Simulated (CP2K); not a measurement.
# AlPNH4OF (SMILES [NH2][Al]([F])[PH]O) at BLYP-D3(BJ)/DZVP-MOLOPT-SR-GTH (core potential)

What is the energy change on altering one bond length of AlPNH4OF at BLYP-D3(BJ)/DZVP-MOLOPT-SR-GTH (core potential)? 

Program for the calculation: CP2K 2026.2.

1 further run of the same task is left out (set aside as unsound or not needed).

**1. The structure to begin with**

The species is AlPNH4OF (9 atoms), meant as a singlet with charge 0. As SMILES, `[NH2][Al]([F])[PH]O`. Geometry: relaxed at PBE0-D4/def2-TZVP. This is one conformer, not always the lowest.

Bond lengths: N1–Al2 1.755 Å, Al2–F3 1.652 Å, Al2–P4 2.334 Å, P4–O5 1.677 Å, N1–H6 1.007 Å, N1–H7 1.006 Å, P4–H8 1.430 Å, O5–H9 0.960 Å. Angles: N1–Al2–F3 119.8°, N1–Al2–P4 121.0°, F3–Al2–P4 119.0°, Al2–P4–O5 96.2°, Al2–N1–H6 122.5°, Al2–N1–H7 126.3°, Al2–P4–H8 92.8°, O5–P4–H8 100.3°, P4–O5–H9 109.0°, H6–N1–H7 111.1°.

**2. A single-point energy at BLYP-D3(BJ)/DZVP-MOLOPT-SR-GTH (core potential)**

Input file run.inp:

```
&FORCE_EVAL
    METHOD Quickstep
    &DFT
        BASIS_SET_FILE_NAME BASIS_MOLOPT
        POTENTIAL_FILE_NAME GTH_POTENTIALS
        &QS
            METHOD GPW
            EPS_DEFAULT 1.0E-10
        &END QS
        &MGRID
            CUTOFF 400
            REL_CUTOFF 50
            NGRIDS 4
        &END MGRID
        &POISSON
            PERIODIC NONE
            POISSON_SOLVER MULTIPOLE
        &END POISSON
        &SCF
            SCF_GUESS ATOMIC
            EPS_SCF 1.0E-06
            MAX_SCF 80
            ADDED_MOS 3
            &DIAGONALIZATION
                ALGORITHM STANDARD
            &END DIAGONALIZATION
            &MIXING
                METHOD BROYDEN_MIXING
                ALPHA 0.3
                NBUFFER 8
            &END MIXING
        &END SCF
        &XC
            &XC_FUNCTIONAL BLYP
            &END XC_FUNCTIONAL
            &VDW_POTENTIAL
                POTENTIAL_TYPE PAIR_POTENTIAL
                &PAIR_POTENTIAL
                    TYPE DFTD3(BJ)
                    PARAMETER_FILE_NAME dftd3.dat
                    REFERENCE_FUNCTIONAL BLYP
                    R_CUTOFF 15
                &END PAIR_POTENTIAL
            &END VDW_POTENTIAL
        &END XC
        &PRINT
            &MOMENTS
                PERIODIC F
                REFERENCE COM
                MAX_MOMENT 1
            &END MOMENTS
            &MO ON
                ENERGIES T
                OCCUPATION_NUMBERS T
                NDIGITS 6
                &EACH
                    QS_SCF 0
                &END EACH
                ADD_LAST NUMERIC
            &END MO
            &HIRSHFELD OFF
            &END HIRSHFELD
        &END PRINT
    &END DFT
    &SUBSYS
        &CELL
            ABC 12.1 10.4 9.3
            PERIODIC NONE
        &END CELL
        &COORD
            UNIT bohr
            N      2.8141801     1.8984189    -0.3511111
            Al     1.6674943    -1.0826241     0.5389499
            F      3.6004952    -3.1698266     1.8254754
            P     -2.4995407    -2.2603014    -0.2993326
            O     -3.5713934     0.6634828    -0.8910059
            H      1.6892262     3.2554312    -1.0693960
            H      4.5952470     2.5301543    -0.1368162
            H     -3.1051980    -2.4759192     2.3249301
            H     -5.0230810     0.5536898    -1.9740079
        &END COORD
        &TOPOLOGY
            &CENTER_COORDINATES
            &END CENTER_COORDINATES
        &END TOPOLOGY
        &KIND N
            BASIS_SET DZVP-MOLOPT-SR-GTH-q5
            POTENTIAL GTH-BLYP-q5
        &END KIND
        &KIND Al
            BASIS_SET DZVP-MOLOPT-SR-GTH-q3
            POTENTIAL GTH-BLYP-q3
        &END KIND
        &KIND F
            BASIS_SET DZVP-MOLOPT-SR-GTH-q7
            POTENTIAL GTH-BLYP-q7
        &END KIND
        &KIND P
            BASIS_SET DZVP-MOLOPT-SR-GTH-q5
            POTENTIAL GTH-BLYP-q5
        &END KIND
        &KIND O
            BASIS_SET DZVP-MOLOPT-SR-GTH-q6
            POTENTIAL GTH-BLYP-q6
        &END KIND
        &KIND H
            BASIS_SET DZVP-MOLOPT-SR-GTH-q1
            POTENTIAL GTH-BLYP-q1
        &END KIND
    &END SUBSYS
&END FORCE_EVAL

&GLOBAL
    PROJECT run
    RUN_TYPE ENERGY
    PRINT_LEVEL MEDIUM
&END GLOBAL
```

The run is started by

```sh
OMP_NUM_THREADS=1 cp2k.psmp -i run.inp > run.out 2>&1
```

Output:

```text
CP2K| version string:                                       CP2K version 2026.2
[...]
 GLOBAL| Method name                                                        CP2K
[...]
 GLOBAL| Run type                                                         ENERGY
[...]
 DFT| Spin restricted Kohn-Sham (RKS) calculation                            RKS
 DFT| Multiplicity                                                             1
[...]
 DFT| Charge                                                                   0
[...]
 FUNCTIONAL| BECKE88:
 FUNCTIONAL| LYP:
[...]
 QS| Method:                                                                 GPW
[...]
 QS| Density cutoff [a.u.]:                                                200.0
[...]
 QS| Relative density cutoff [a.u.]:                                        25.0
[...]
                             - Atoms:                                          9
[...]
                             - Spherical basis functions:                     85
[...]
 Number of electrons:                                                         30
[...]
     1 NoMix/Diag. 0.30E+00    2.1     1.18059768       -60.6712810360 -6.07E+01
[...]
    39 Broy./Diag. 0.30E+00    3.2     0.00000082       -61.2622748359  1.80E-06
  *** SCF run converged in    39 steps ***
[...]
  Overlap energy of the core charge distribution:               0.00000026501394
  Self energy of the core charge distribution:               -158.97580920487428
  Core Hamiltonian energy:                                     44.47054958603292
  Hartree energy:                                              67.87174909268006
  Exchange-correlation energy:                                -14.61439745668304
  Dispersion energy:                                           -0.01436711804741
  Total energy:                                               -61.26227483587782
[...]
                     Mulliken Population Analysis
 #  Atom  Element  Kind  Atomic population                           Net charge
       1     N        1          5.375632                             -0.375632
       2     Al       2          2.185267                              0.814733
       3     F        3          7.441187                             -0.441187
       4     P        4          5.014517                             -0.014517
       5     O        5          6.364854                             -0.364854
       6     H        6          0.901302                              0.098698
       7     H        6          0.904182                              0.095818
       8     H        6          0.962934                              0.037066
       9     H        6          0.850124                              0.149876
 # Total charge                             30.000000                  0.000000
[...]
  Dipole moment [Debye]
    X= -0.1114989E+01 Y=  0.1554718E+01 Z= -0.9036006E+00  Total=      2.1158551
 ENERGY| Total FORCE_EVAL ( QS ) energy [hartree]            -61.262274835877818
[...]
```

Wall time 2 min (1 thread of Intel Xeon at 2.70GHz, shared host); peak memory 1.7 GiB.

**3. The distorted shape**

Input file mol.inp:

```
&GLOBAL
 PROJECT_NAME mol
 RUN_TYPE ENERGY
 PRINT_LEVEL MEDIUM
&END GLOBAL

&FORCE_EVAL
 METHOD QUICKSTEP
 &DFT
  BASIS_SET_FILE_NAME BASIS_MOLOPT
  POTENTIAL_FILE_NAME GTH_POTENTIALS
  CHARGE 0
  MULTIPLICITY 1
  ! Quickstep
  &QS
   METHOD GPW
   EPS_DEFAULT 1.0E-10
  &END QS
  ! plane-wave cutoff in Ry
  &MGRID
   CUTOFF 400
   REL_CUTOFF 50
   NGRIDS 4
  &END MGRID
  &POISSON
   PERIODIC NONE
   POISSON_SOLVER MULTIPOLE
  &END POISSON
  &SCF
   SCF_GUESS ATOMIC
   EPS_SCF 1.0E-06
   MAX_SCF 150
   ADDED_MOS 3
   &DIAGONALIZATION
    ALGORITHM STANDARD
   &END DIAGONALIZATION
   &MIXING
    METHOD PULAY_MIXING
    ALPHA 0.2
    NBUFFER 4
   &END MIXING
  &END SCF
  &XC
   &XC_FUNCTIONAL BLYP
   &END XC_FUNCTIONAL
   &VDW_POTENTIAL
    POTENTIAL_TYPE PAIR_POTENTIAL
    &PAIR_POTENTIAL
     TYPE DFTD3(BJ)
     PARAMETER_FILE_NAME dftd3.dat
     REFERENCE_FUNCTIONAL BLYP
     R_CUTOFF 15
    &END PAIR_POTENTIAL
   &END VDW_POTENTIAL
  &END XC
  &PRINT
   &MOMENTS
    PERIODIC F
    REFERENCE COM
    MAX_MOMENT 1
   &END MOMENTS
   &MO ON
    ENERGIES T
    OCCUPATION_NUMBERS T
    NDIGITS 6
    &EACH
     QS_SCF 0
    &END EACH
    ADD_LAST NUMERIC
   &END MO
   &HIRSHFELD OFF
   &END HIRSHFELD
  &END PRINT
 &END DFT
 &SUBSYS
  &CELL
   ABC [angstrom] 12.1 10.4 9.7
   PERIODIC NONE
  &END CELL
  &COORD
   N      1.585351     1.038830    -0.602416
   Al     0.978551    -0.538670    -0.131416
   F      2.001451    -1.643170     0.549384
   P     -1.226549    -1.161870    -0.575016
   O     -1.793749     0.385330    -0.888116
   H      0.990051     1.756930    -0.982516
   H      2.527851     1.373130    -0.489016
   H     -1.643200    -1.310200     1.230300
   H     -2.561949     0.327230    -1.461216
  &END COORD
  &TOPOLOGY
   &CENTER_COORDINATES
   &END CENTER_COORDINATES
  &END TOPOLOGY
  &KIND N
   BASIS_SET DZVP-MOLOPT-SR-GTH-q5
   POTENTIAL GTH-BLYP-q5
  &END KIND
  &KIND Al
   BASIS_SET DZVP-MOLOPT-SR-GTH-q3
   POTENTIAL GTH-BLYP-q3
  &END KIND
  &KIND F
   BASIS_SET DZVP-MOLOPT-SR-GTH-q7
   POTENTIAL GTH-BLYP-q7
  &END KIND
  &KIND P
   BASIS_SET DZVP-MOLOPT-SR-GTH-q5
   POTENTIAL GTH-BLYP-q5
  &END KIND
  &KIND O
   BASIS_SET DZVP-MOLOPT-SR-GTH-q6
   POTENTIAL GTH-BLYP-q6
  &END KIND
  &KIND H
   BASIS_SET DZVP-MOLOPT-SR-GTH-q1
   POTENTIAL GTH-BLYP-q1
  &END KIND
 &END SUBSYS
&END FORCE_EVAL
```

The run is started by

```sh
OMP_NUM_THREADS=1 cp2k.psmp mol.inp > mol.out
```

Output (excerpt; [...] marks lines left out):

```text
CP2K| version string:                                       CP2K version 2026.2
[...]
 GLOBAL| Method name                                                        CP2K
[...]
 GLOBAL| Run type                                                         ENERGY
[...]
 DFT| Spin restricted Kohn-Sham (RKS) calculation                            RKS
 DFT| Multiplicity                                                             1
[...]
 DFT| Charge                                                                   0
[...]
 FUNCTIONAL| BECKE88:
 FUNCTIONAL| LYP:
[...]
 QS| Method:                                                                 GPW
[...]
 QS| Density cutoff [a.u.]:                                                200.0
[...]
 QS| Relative density cutoff [a.u.]:                                        25.0
[...]
                             - Atoms:                                          9
[...]
                             - Spherical basis functions:                     85
[...]
 Number of electrons:                                                         30
[...]
     1 NoMix/Diag. 0.20E+00    2.1     1.17170686       -60.6169688414 -6.06E+01
[...]
    51 Pulay/Diag. 0.20E+00    2.7     0.00000047       -61.2262857959  8.78E-07
  *** SCF run converged in    51 steps ***
[...]
  Overlap energy of the core charge distribution:               0.00000024248815
  Self energy of the core charge distribution:               -158.97580920487428
  Core Hamiltonian energy:                                     44.31365465102216
  Hartree energy:                                              67.99050716296263
  Exchange-correlation energy:                                -14.54007800127088
  Dispersion energy:                                           -0.01456064619553
  Total energy:                                               -61.22628579586777
[...]
                     Mulliken Population Analysis
 #  Atom  Element  Kind  Atomic population                           Net charge
       1     N        1          5.375703                             -0.375703
       2     Al       2          2.175508                              0.824492
       3     F        3          7.440570                             -0.440570
[...]
  Dipole moment [Debye]
    X= -0.1071930E+01 Y=  0.1668898E+01 Z= -0.1124247E+01  Total=      2.2799532
 ENERGY| Total FORCE_EVAL ( QS ) energy [hartree]            -61.226285795867767
[...]
```

Run time: 2.4 min. Hardware: 1 thread of Intel Xeon at 2.70GHz, shared host; peak memory 1.3 GiB.

**4. Summary of results**

Level: BLYP-D3(BJ)/DZVP-MOLOPT-SR-GTH (core potential).

| quantity | value |
| --- | --- |
| first shape: total energy | -61.26227 Eh |
| first shape: dipole moment | 2.12 D |
| first shape: HOMO energy | -5.59 eV |
| first shape: LUMO energy | -1.35 eV |
| first shape: HOMO–LUMO gap | 4.24 eV |
| first shape: dispersion energy | -37.72 kJ/mol |
| distorted shape: total energy | -61.22629 Eh |
| distorted shape: dipole moment | 2.28 D |
| distorted shape: HOMO energy | -5.66 eV |
| distorted shape: LUMO energy | -1.37 eV |
| distorted shape: HOMO–LUMO gap | 4.28 eV |
| distorted shape: dispersion energy | -38.23 kJ/mol |
| energy change with the P4–H8 bond stretched from 1.430 to 1.859 Å | 0.979 eV |

**Reading.** With the P4–H8 bond stretched from 1.430 to 1.859 Å the energy rises by 0.98 eV (94.5 kJ/mol). The first shape isn't relaxed at this level, so the change isn't measured from a minimum.
